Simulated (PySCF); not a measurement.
# TcCl₆−: ligand-field states, part 2 of 2

PySCF 2.14.0. Atoms count from 0.

## (7) Ligand-field states: state-averaged CASSCF (bond length × 1.05)

Job settings and geometry (Å):

```
{"job": {"kind": "lf", "basis": {"metal": "x2c-TZVPall", "ligand": "x2c-SVPall"}, "nevpt": true, "reuse": true}, "charge": -1, "metal": "Tc", "open_shell": "d2"}
Tc     0.000000     0.000000     0.000000
Cl     0.000000     0.000000     2.425500
Cl     0.000000     0.000000    -2.425500
Cl     2.425500     0.000000     0.000000
Cl    -2.425500     0.000000     0.000000
Cl     0.000000     2.425500     0.000000
Cl    -0.000000    -2.425500     0.000000
```

Level: state-averaged CASSCF of the metal d shell, SC-NEVPT2 on the averaged canonical orbitals, state-interaction spin-orbit coupling.

Log:

```text
basis functions 171, electrons 146, active (2e, 5o)
start from the orbitals of the previous structure
stage 1: DIIS on the effective Fock matrix, level shift 0.30
cycle   1  E = -7047.0583415400  dE = -7.047e+03  max|g| = 2.758e+00
cycle   2  E = -7047.6053482510  dE = -5.470e-01  max|g| = 1.915e-01
cycle   3  E = -7047.6164010619  dE = -1.105e-02  max|g| = 1.244e-01
cycle   4  E = -7047.6232462633  dE = -6.845e-03  max|g| = 9.464e-02
cycle   5  E = -7047.6253202657  dE = -2.074e-03  max|g| = 7.696e-02
cycle   6  E = -7047.6278300238  dE = -2.510e-03  max|g| = 4.165e-02
cycle   7  E = -7047.6288043426  dE = -9.743e-04  max|g| = 1.785e-02
cycle   8  E = -7047.6289466388  dE = -1.423e-04  max|g| = 1.127e-02
cycle   9  E = -7047.6290024040  dE = -5.577e-05  max|g| = 7.979e-03
cycle  10  E = -7047.6290291316  dE = -2.673e-05  max|g| = 5.730e-03
cycle  11  E = -7047.6290365085  dE = -7.377e-06  max|g| = 5.042e-03
cycle  12  E = -7047.6290411173  dE = -4.609e-06  max|g| = 4.527e-03
cycle  13  E = -7047.6290454995  dE = -4.382e-06  max|g| = 3.969e-03
cycle  14  E = -7047.6290482557  dE = -2.756e-06  max|g| = 3.568e-03
cycle  15  E = -7047.6290492211  dE = -9.655e-07  max|g| = 3.415e-03
cycle  16  E = -7047.6290502252  dE = -1.004e-06  max|g| = 3.237e-03
cycle  17  E = -7047.6290506257  dE = -4.005e-07  max|g| = 3.196e-03
cycle  18  E = -7047.6290519090  dE = -1.283e-06  max|g| = 2.974e-03
cycle  19  E = -7047.6290525104  dE = -6.015e-07  max|g| = 2.847e-03
cycle  20  E = -7047.6290519941  dE =  5.163e-07  max|g| = 2.891e-03
cycle  21  E = -7047.6290514932  dE =  5.010e-07  max|g| = 3.029e-03
cycle  22  E = -7047.6290495341  dE =  1.959e-06  max|g| = 3.333e-03
cycle  23  E = -7047.6290484134  dE =  1.121e-06  max|g| = 3.257e-03
cycle  24  E = -7047.6290442303  dE =  4.183e-06  max|g| = 3.170e-03
cycle  25  E = -7047.6290315582  dE =  1.267e-05  max|g| = 3.237e-03
cycle  26  E = -7047.6289973248  dE =  3.423e-05  max|g| = 4.197e-03
stage 2: quasi-Newton rotations from the point of smallest gradient
cycle  29  E = -7047.6290583242  dE = -5.814e-06  max|g| = 8.020e-04
cycle  30  E = -7047.6290594137  dE = -1.089e-06  max|g| = 3.052e-04
cycle  31  E = -7047.6290597197  dE = -3.060e-07  max|g| = 1.975e-04
cycle  32  E = -7047.6290597695  dE = -4.983e-08  max|g| = 6.103e-05
cycle  33  E = -7047.6290597775  dE = -8.019e-09  max|g| = 1.463e-05
cycle  34  E = -7047.6290597782  dE = -6.985e-10  max|g| = 6.398e-06
converged average energy = -7047.6290597782

 mult deg   label        CASSCF/cm-1   NEVPT2/cm-1
   3   3   3T1g                0.0           0.0
   1   3   1T2g             8913.8        7825.0
   1   2   1Eg              9400.0        7961.4
   1   1   1A1g            21489.7       17888.0
   3   3   3T2g            23610.3       27430.9
   3   3   3T1g            30676.2       31406.9
   1   3   1T2g            31235.6       32975.0
   1   3   1T1g            34227.8       34881.3
   3   1   3A2g            49972.6       51887.0
   1   2   1Eg             58644.0       56844.0
   1   1   1A1g            68275.3       61776.4

spin-orbit levels / cm-1
      0.00  x2  3T1g 0.99
     26.22  x3  3T1g 0.99
   1099.39  x3  3T1g 1.00
   1542.13  x1  3T1g 0.99
   8438.43  x3  1T2g 0.99
   8604.86  x2  1Eg 0.99
  18521.85  x1  1A1g 0.99
  27607.98  x1  3T2g 1.00
  27810.11  x3  3T2g 0.99
  28212.51  x2  3T2g 0.98
  28216.87  x3  3T2g 0.99
  31464.99  x1  3T1g 0.99
  31745.18  x3  3T1g 0.99
  32109.93  x3  3T1g 0.86 1T2g 0.14
  32401.79  x2  3T1g 0.98
  33836.29  x3  1T2g 0.86 3T1g 0.14
  35570.39  x3  1T1g 0.99
  52570.76  x3  3A2g 1.00
  57513.93  x2  1Eg 1.00
  62455.09  x1  1A1g 1.00
```

Run time: 24 s. Hardware: 1 thread of Arm Neoverse V2, shared host; peak memory 0.5 GiB.

Warnings kept with the result: strongly covalent, metal-shell active space is small for this complex.

From this job:

| quantity | value |
| --- | --- |
| spin-orbit constant ζ | 741 cm⁻¹ |

Powder susceptibility:

| T (K) | χT (cm³ K/mol) | μ(eff) |
| --- | --- | --- |
| 2 | 0.019 | 0.39 |
| 20 | 0.147 | 1.08 |
| 100 | 0.240 | 1.39 |
| 300 | 0.385 | 1.75 |

## (8) Ligand-field states: state-averaged CASSCF (bond length × 1.09)

Job settings and geometry (Å):

```
{"job": {"kind": "lf", "basis": {"metal": "x2c-TZVPall", "ligand": "x2c-SVPall"}, "nevpt": true, "reuse": true}, "charge": -1, "metal": "Tc", "open_shell": "d2"}
Tc     0.000000     0.000000     0.000000
Cl     0.000000     0.000000     2.517900
Cl     0.000000     0.000000    -2.517900
Cl     2.517900     0.000000     0.000000
Cl    -2.517900     0.000000     0.000000
Cl     0.000000     2.517900     0.000000
Cl    -0.000000    -2.517900     0.000000
```

Level: state-averaged CASSCF of the metal d shell, SC-NEVPT2 on the averaged canonical orbitals, state-interaction spin-orbit coupling.

Log:

```text
basis functions 171, electrons 146, active (2e, 5o)
start from the orbitals of the previous structure
stage 1: DIIS on the effective Fock matrix, level shift 0.30
cycle   1  E = -7046.9194576280  dE = -7.047e+03  max|g| = 2.567e+00
cycle   2  E = -7047.5712610490  dE = -6.518e-01  max|g| = 2.155e-01
cycle   3  E = -7047.5809786467  dE = -9.718e-03  max|g| = 1.664e-01
cycle   4  E = -7047.5977386995  dE = -1.676e-02  max|g| = 8.450e-02
cycle   5  E = -7047.5979966031  dE = -2.579e-04  max|g| = 8.871e-02
cycle   6  E = -7047.6007683758  dE = -2.772e-03  max|g| = 5.568e-02
cycle   7  E = -7047.6024236028  dE = -1.655e-03  max|g| = 2.358e-02
cycle   8  E = -7047.6026100415  dE = -1.864e-04  max|g| = 1.686e-02
cycle   9  E = -7047.6027207341  dE = -1.107e-04  max|g| = 1.177e-02
cycle  10  E = -7047.6027785825  dE = -5.785e-05  max|g| = 7.524e-03
cycle  11  E = -7047.6027780944  dE =  4.881e-07  max|g| = 7.299e-03
cycle  12  E = -7047.6027718573  dE =  6.237e-06  max|g| = 7.628e-03
cycle  13  E = -7047.6027590721  dE =  1.279e-05  max|g| = 8.379e-03
cycle  14  E = -7047.6027485247  dE =  1.055e-05  max|g| = 8.883e-03
cycle  15  E = -7047.6027224736  dE =  2.605e-05  max|g| = 1.003e-02
cycle  16  E = -7047.6026853017  dE =  3.717e-05  max|g| = 1.172e-02
cycle  17  E = -7047.6026320298  dE =  5.327e-05  max|g| = 1.385e-02
cycle  18  E = -7047.6025506902  dE =  8.134e-05  max|g| = 1.541e-02
cycle  19  E = -7047.6024173750  dE =  1.333e-04  max|g| = 1.798e-02
cycle  20  E = -7047.6021950947  dE =  2.223e-04  max|g| = 2.071e-02
cycle  21  E = -7047.6017885362  dE =  4.066e-04  max|g| = 2.446e-02
cycle  22  E = -7047.6009246817  dE =  8.639e-04  max|g| = 2.648e-02
stage 2: quasi-Newton rotations from the point of smallest gradient
cycle  25  E = -7047.6028168262  dE = -3.873e-05  max|g| = 1.610e-03
cycle  26  E = -7047.6028224079  dE = -5.582e-06  max|g| = 6.406e-04
cycle  27  E = -7047.6028241481  dE = -1.740e-06  max|g| = 4.721e-04
cycle  28  E = -7047.6028244870  dE = -3.389e-07  max|g| = 1.856e-04
cycle  29  E = -7047.6028245618  dE = -7.482e-08  max|g| = 6.437e-05
cycle  30  E = -7047.6028245657  dE = -3.876e-09  max|g| = 1.491e-05
cycle  31  E = -7047.6028245660  dE = -3.147e-10  max|g| = 3.512e-06
converged average energy = -7047.6028245660

 mult deg   label        CASSCF/cm-1   NEVPT2/cm-1
   3   3   3T1g                0.0           0.0
   1   3   1T2g             9294.9        8210.8
   1   2   1Eg              9725.9        8314.7
   1   1   1A1g            22256.6       18767.7
   3   3   3T2g            20748.3       25929.1
   3   3   3T1g            27735.1       29764.2
   1   3   1T2g            28298.9       31243.8
   1   3   1T1g            31174.5       33107.9
   3   1   3A2g            45423.1       46494.5
   1   2   1Eg             53940.0       50870.0
   1   1   1A1g            63520.5       55260.7

spin-orbit levels / cm-1
      0.00  x2  3T1g 0.99
     29.12  x3  3T1g 0.99
   1121.46  x3  3T1g 1.00
   1579.95  x1  3T1g 1.00
   8830.44  x3  1T2g 0.99
   8969.32  x2  1Eg 0.99
  19397.85  x1  1A1g 0.99
  26114.84  x1  3T2g 1.00
  26316.68  x3  3T2g 0.99
  26722.39  x2  3T2g 0.98
  26727.97  x3  3T2g 0.99
  29819.05  x1  3T1g 0.99
  30106.92  x3  3T1g 0.99
  30472.42  x3  3T1g 0.84 1T2g 0.16
  30779.14  x2  3T1g 0.98
  32130.45  x3  1T2g 0.84 3T1g 0.16
  33813.00  x3  1T1g 0.99
  47202.86  x3  3A2g 1.00
  51561.04  x2  1Eg 1.00
  55963.91  x1  1A1g 1.00
```

Run time: 22 s. Hardware: 1 thread of Arm Neoverse V2, shared host; peak memory 0.5 GiB.

Warnings kept with the result: an active orbital is not mainly the metal shell.


## (9) The runs side by side

From the NEVPT2 states (cm⁻¹; the spread is that of the fitted one-electron ligand-field levels):

| step | setting | ground state | next state | orbital spread | Racah B | ζ | μ(eff), 300 K |
| --- | --- | --- | --- | --- | --- | --- | --- |
| 6 | bond length × 1.02 | 3T1g | 1T2g at 7528 | 28966 | 432 | 741 | 1.77 |
| 7 | bond length × 1.05 | 3T1g | 1T2g at 7825 | 26698 | 447 | 741 | 1.75 |

## (10) Outcome

This closing draws on all 2 parts.

```
                                                                  quantity       value
spin-orbit constant ζ (step 6, state-averaged CASSCF (bond length × 1.02))    741 cm⁻¹
         ground multiplicity, μ(eff) at 300 K (step 6, 6 donors at 2.36 Å)  3, 1.77 μB
         ground multiplicity, μ(eff) at 300 K (step 7, 6 donors at 2.43 Å)  3, 1.75 μB
```

What this shows: Steps 2, 3, 4, 5, 8 are set aside: its active space failed the test for the metal's shell. In step 6, χT goes from 0.02 at 2 K to 0.39 cm³ K/mol at 300 K, as higher levels fill or mix in. The spread of the ligand-field levels runs from 26698 cm⁻¹ (bond length × 1.05) to 28966 cm⁻¹ (bond length × 1.02); μ(eff) at 300 K: 1.75 to 1.77 μB. The bonding is strongly covalent, and an active space of the metal's shell alone is small for it, so these values are rough.
